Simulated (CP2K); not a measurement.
# B3N2H9 (SMILES B[NH+]1[BH2-][NH2+][BH2-]1) at AM1

Aim: the energy difference between two shapes of B3N2H9 at AM1, from 2 runs. 

The calculation is run with CP2K 2026.2.

2 further runs of the same task are left out: 1 that didn't finish, 1 set aside as unsound or not needed.

### 1 The molecule

The species is B3N2H9 (14 atoms), meant as a singlet with charge 0. As SMILES, `B[NH+]1[BH2-][NH2+][BH2-]1`. The shape is that of a GFN2-xTB optimisation.

Bond lengths: B1–N2 1.427 Å, N2–B3 1.628 Å, B3–N4 1.577 Å, N2–B5 1.627 Å, N4–B5 1.577 Å, B1–H6 1.168 Å, B1–H7 1.174 Å, N2–H8 1.011 Å, B3–H9 1.184 Å, B3–H10 1.186 Å, N4–H11 1.012 Å, N4–H12 1.011 Å, B5–H13 1.187 Å, B5–H14 1.185 Å. Some angles: B1–N2–B3 119.0°, B1–N2–B5 119.3°, B3–N2–B5 84.2°, N2–B3–N4 94.0°, B3–N4–B5 87.6°, N2–B5–N4 94.1°, B1–N2–H8 112.9°, B3–N2–H8 109.0°, B5–N2–H8 109.0°, N2–B1–H6 118.8°.

### 2 Energy and forces at AM1

File molecule.pdb:

```
HETATM    1 B    MOL A   1       0.561  -1.719  -0.710  1.00  0.00           B
HETATM    2 N    MOL A   1       0.446  -0.298  -0.659  1.00  0.00           N
HETATM    3 B    MOL A   1      -1.026   0.369  -0.460  1.00  0.00           B
HETATM    4 N    MOL A   1      -0.652   1.057   0.909  1.00  0.00           N
HETATM    5 B    MOL A   1       0.804   0.480   0.724  1.00  0.00           B
HETATM    6 H    MOL A   1       0.061  -2.355   0.133  1.00  0.00           H
HETATM    7 H    MOL A   1       1.150  -2.237  -1.584  1.00  0.00           H
HETATM    8 H    MOL A   1       0.915   0.162  -1.427  1.00  0.00           H
HETATM    9 H    MOL A   1      -1.877  -0.446  -0.341  1.00  0.00           H
HETATM   10 H    MOL A   1      -1.216   1.165  -1.318  1.00  0.00           H
HETATM   11 H    MOL A   1      -1.147   0.685   1.709  1.00  0.00           H
HETATM   12 H    MOL A   1      -0.726   2.065   0.929  1.00  0.00           H
HETATM   13 H    MOL A   1       1.595   1.337   0.502  1.00  0.00           H
HETATM   14 H    MOL A   1       1.112  -0.264   1.594  1.00  0.00           H
END
```

File qs.inp:

```
&GLOBAL
  PROJECT qs
  RUN_TYPE ENERGY_FORCE
  PRINT_LEVEL MEDIUM
&END GLOBAL
&FORCE_EVAL
  METHOD QS
  &DFT
    &QS
      METHOD AM1
      EPS_DEFAULT 1.0E-10
      &SE
        &COULOMB
          CUTOFF [angstrom] 50
          RC_RANGE [angstrom] 0
        &END COULOMB
        &EXCHANGE
          CUTOFF [angstrom] 50
          RC_RANGE [angstrom] 0
        &END EXCHANGE
      &END SE
    &END QS
    &POISSON
      PERIODIC NONE
      POISSON_SOLVER ANALYTIC
    &END POISSON
    &SCF
      SCF_GUESS ATOMIC
      EPS_SCF 1.0E-07
      MAX_SCF 80
      ADDED_MOS 4
      &DIAGONALIZATION
        ALGORITHM STANDARD
      &END DIAGONALIZATION
      &MIXING
        METHOD DIRECT_P_MIXING
        ALPHA 0.4
      &END MIXING
    &END SCF
    &PRINT
      &MOMENTS
        PERIODIC F
        REFERENCE COM
        MAX_MOMENT 1
      &END MOMENTS
      &MO ON
        ENERGIES T
        OCCUPATION_NUMBERS T
        NDIGITS 6
        &EACH
          QS_SCF 0
        &END EACH
        ADD_LAST NUMERIC
      &END MO
      &HIRSHFELD OFF
      &END HIRSHFELD
    &END PRINT
  &END DFT
  &SUBSYS
    &CELL
      ABC 11.5 12.4 11.3
      PERIODIC NONE
    &END CELL
    &TOPOLOGY
      COORD_FILE_NAME molecule.pdb
      COORD_FILE_FORMAT PDB
      CONN_FILE_FORMAT OFF
      &CENTER_COORDINATES
      &END CENTER_COORDINATES
    &END TOPOLOGY
  &END SUBSYS
  &PRINT
    &FORCES ON
    &END FORCES
  &END PRINT
&END FORCE_EVAL
```

On the command line:

```
OMP_NUM_THREADS=1 cp2k.psmp qs.inp > qs.out
```

The log of the run:

```text
CP2K| version string:                                       CP2K version 2026.2
[...]
 GLOBAL| Method name                                                        CP2K
[...]
 GLOBAL| Run type                                                   ENERGY_FORCE
[...]
                             - Atoms:                                         14
[...]
                             - Spherical basis functions:                     29
[...]
 Number of electrons:                                                         28
[...]
     1 P_Mix/Diag. 0.40E+00    0.0     0.83187582       -18.7137158270 -1.87E+01
[...]
    17 DIIS/Diag.  0.43E-07    0.0     0.00000005       -27.5455598498 -1.99E-13
  *** SCF run converged in    17 steps ***
  Core-core repulsion energy [eV]:                           2076.89950637205766
  Core Hamiltonian energy [eV]:                             -1132.94823218780380
  Two-electron integral energy [eV]:                        -3387.00815360433216
  Electronic energy [eV]:                                   -2826.45230898996988
  Total energy [eV]:                                         -749.55280261791222
  Atomic reference energy [eV]:                               746.32314363945250
  Heat of formation [kcal/mol]:                               -74.47771125434865
[...]
 SE_DIPOLE| Moment [Debye]          0.37438234      -0.80752449      -0.48075565
 SE_DIPOLE| Derivative [a.u.]       0.00000000       0.00000000       0.00000000
 ENERGY| Total FORCE_EVAL ( QS ) energy [hartree]            -27.545559849846235
 FORCES| Atomic forces [hartree/bohr]
 FORCES|   Atom     x               y               z               |f|
 FORCES|      1 -4.57887029E-03  3.36930810E-02  4.47633296E-03   3.42961706E-02
 FORCES|      2  2.62257107E-03  6.56612392E-03 -5.10000364E-03   8.71790683E-03
 FORCES|      3  3.13308407E-02 -1.41953152E-03  2.03472371E-02   3.73851134E-02
 FORCES|      4 -5.10750944E-03  2.87184547E-03  7.46485270E-03   9.48989858E-03
 FORCES|      5 -3.00112945E-02 -5.00197978E-03 -1.94310778E-02   3.61007532E-02
 FORCES|      6 -9.01238692E-03 -1.01899773E-02  1.49200972E-02   2.01907914E-02
 FORCES|      7  8.78246392E-03 -4.79968412E-03 -1.34222660E-02   1.67429348E-02
 FORCES|      8 -6.17909488E-03 -7.61416099E-03  1.02455859E-02   1.41819847E-02
 FORCES|      9 -9.66335411E-03 -1.27883313E-02  3.82909787E-03   1.64798004E-02
 FORCES|     10 -7.95444623E-04  1.19160511E-02 -1.12877962E-02   1.64328741E-02
 FORCES|     11  7.65325141E-03 -2.91161717E-04 -1.17940067E-02   1.40625611E-02
 FORCES|     12  4.83834195E-03 -1.31094938E-02 -6.24752974E-03   1.53068615E-02
 FORCES|     13  8.85479668E-03  1.18202355E-02 -4.48433757E-03   1.54348526E-02
[...]
```

It took 0.44 s on 1 thread of Arm Neoverse N1, shared host; peak memory 0.13 GiB.

### 3 The distorted shape at the same level

Edit molecule.pdb of step 2 so:

```diff
@@ -1,3 +1,3 @@
 HETATM    1 B    MOL A   1       0.561  -1.719  -0.710  1.00  0.00           B
-HETATM    2 N    MOL A   1       0.446  -0.298  -0.659  1.00  0.00           N
+HETATM    2 N    MOL A   1       0.962  -0.531  -0.729  1.00  0.00           N
 HETATM    3 B    MOL A   1      -1.026   0.369  -0.460  1.00  0.00           B
```

File molecule.inp:

```
&GLOBAL
  PROJECT molecule
  RUN_TYPE ENERGY_FORCE
  PRINT_LEVEL MEDIUM
&END GLOBAL

&FORCE_EVAL
  METHOD Quickstep
  &DFT
    CHARGE 0
    MULTIPLICITY 1
    &QS
      METHOD AM1
      EPS_DEFAULT 1.0E-10
      &SE
        &COULOMB
          CUTOFF [angstrom] 50
          RC_RANGE [angstrom] 0
        &END COULOMB
        &EXCHANGE
          CUTOFF [angstrom] 50
          RC_RANGE [angstrom] 0
        &END EXCHANGE
      &END SE
    &END QS
    &POISSON
      PERIODIC NONE
      POISSON_SOLVER ANALYTIC
    &END POISSON
    &SCF
      SCF_GUESS ATOMIC
      EPS_SCF 1.0E-07
      MAX_SCF 80
      ADDED_MOS 4
      &DIAGONALIZATION
        ALGORITHM STANDARD
      &END DIAGONALIZATION
      &MIXING
        METHOD DIRECT_P_MIXING
        ALPHA 0.4
      &END MIXING
    &END SCF
    &PRINT
      &MOMENTS
        PERIODIC F
        REFERENCE COM
        MAX_MOMENT 1
      &END MOMENTS
      &MO ON
        ENERGIES T
        OCCUPATION_NUMBERS T
        NDIGITS 6
        &EACH
          QS_SCF 0
        &END EACH
        ADD_LAST NUMERIC
      &END MO
      &HIRSHFELD OFF
      &END HIRSHFELD
    &END PRINT
  &END DFT
  &SUBSYS
    &CELL
      ABC [angstrom] 11.5 12.4 11.3
      PERIODIC NONE
    &END CELL
    &TOPOLOGY
      COORD_FILE_NAME molecule.pdb
      COORD_FILE_FORMAT PDB
      CONN_FILE_FORMAT OFF
      &CENTER_COORDINATES
      &END CENTER_COORDINATES
    &END TOPOLOGY
  &END SUBSYS
  &PRINT
    &FORCES ON
    &END FORCES
  &END PRINT
&END FORCE_EVAL
```

On the command line:

```
OMP_NUM_THREADS=1 cp2k.psmp -i molecule.inp > molecule.out 2>&1
```

The log of the run:

```text
CP2K| version string:                                       CP2K version 2026.2
[...]
 GLOBAL| Method name                                                        CP2K
[...]
 GLOBAL| Run type                                                   ENERGY_FORCE
[...]
                             - Atoms:                                         14
[...]
                             - Spherical basis functions:                     29
[...]
 Number of electrons:                                                         28
[...]
     1 P_Mix/Diag. 0.40E+00    0.0     0.82077778       -18.7191327817 -1.87E+01
[...]
    18 DIIS/Diag.  0.70E-07    0.0     0.00000007       -27.4277417020 -2.20E-13
  *** SCF run converged in    18 steps ***
  Core-core repulsion energy [eV]:                           2030.22505453490044
  Core Hamiltonian energy [eV]:                             -1135.40542492613645
  Two-electron integral energy [eV]:                        -3282.33287476252235
  Electronic energy [eV]:                                   -2776.57186230739762
  Total energy [eV]:                                         -746.34680777249719
  Atomic reference energy [eV]:                               746.32314363945250
  Heat of formation [kcal/mol]:                                -0.54570791521305
[...]
 SE_DIPOLE| Moment [Debye]          3.83332749      -3.63872983      -1.02353004
 SE_DIPOLE| Derivative [a.u.]       0.00000000       0.00000000       0.00000000
 ENERGY| Total FORCE_EVAL ( QS ) energy [hartree]            -27.427741702033138
 FORCES| Atomic forces [hartree/bohr]
 FORCES|   Atom     x               y               z               |f|
 FORCES|      1  2.27205827E-03 -8.94303417E-02 -1.39498819E-02   9.05403085E-02
 FORCES|      2 -6.10228570E-02  2.04808696E-01  8.83636131E-02   2.31254231E-01
 FORCES|      3  5.58114779E-03  2.81581880E-02  5.57730559E-02   6.27269202E-02
 FORCES|      4  2.21672351E-03 -2.75799454E-02 -3.68660067E-02   4.60941396E-02
 FORCES|      5 -1.56283608E-03 -3.43323493E-02 -4.84243566E-02   5.93807290E-02
 FORCES|      6 -1.13961221E-02 -5.83272863E-03  1.71484613E-02   2.14000478E-02
 FORCES|      7 -3.29639460E-03 -3.50661065E-02 -2.87737232E-02   4.54799428E-02
 FORCES|      8  2.39271393E-02 -1.57893339E-02 -1.41938590E-02   3.19886963E-02
 FORCES|      9  7.96643105E-03 -2.14383509E-02  1.86736242E-03   2.29467635E-02
 FORCES|     10  1.91800062E-02  3.46512003E-03 -1.38376384E-02   2.39031364E-02
 FORCES|     11  9.16492990E-03 -2.47713679E-03 -1.05822876E-02   1.42167844E-02
 FORCES|     12  7.49173602E-03 -1.18945244E-02 -6.99381310E-03   1.57009312E-02
 FORCES|     13  3.57871718E-03  1.59187372E-02 -3.25105702E-03   1.66367900E-02
[...]
```

It took 0.45 s on 1 thread of Arm Neoverse N1, shared host; peak memory 0.13 GiB.

### 4 Outcome

At AM1:

| quantity | value |
| --- | --- |
| first shape: total energy | -27.54556 Eh |
| first shape: dipole moment | 1.01 D |
| first shape: HOMO energy | -10.56 eV |
| first shape: LUMO energy | 1.41 eV |
| first shape: HOMO–LUMO gap | 11.97 eV |
| first shape: heat of formation at this unrelaxed shape | -74.5 kcal/mol |
| first shape: largest force on an atom | 1.922 eV/Å |
| distorted shape: total energy | -27.42774 Eh |
| distorted shape: dipole moment | 5.38 D |
| distorted shape: HOMO energy | -9.02 eV |
| distorted shape: LUMO energy | 0.00 eV |
| distorted shape: HOMO–LUMO gap | 9.02 eV |
| distorted shape: heat of formation at this unrelaxed shape | -0.5 kcal/mol |
| distorted shape: largest force on an atom | 11.892 eV/Å |
| energy change with the atoms displaced | 3.206 eV |

In words: With the atoms displaced the energy rises by 3.21 eV (74 kcal/mol). The first shape isn't relaxed at this level, so the change isn't measured from a minimum. The largest force (first shape) is 1.92 eV/Å: the shape isn't a stationary point for this species at this level.
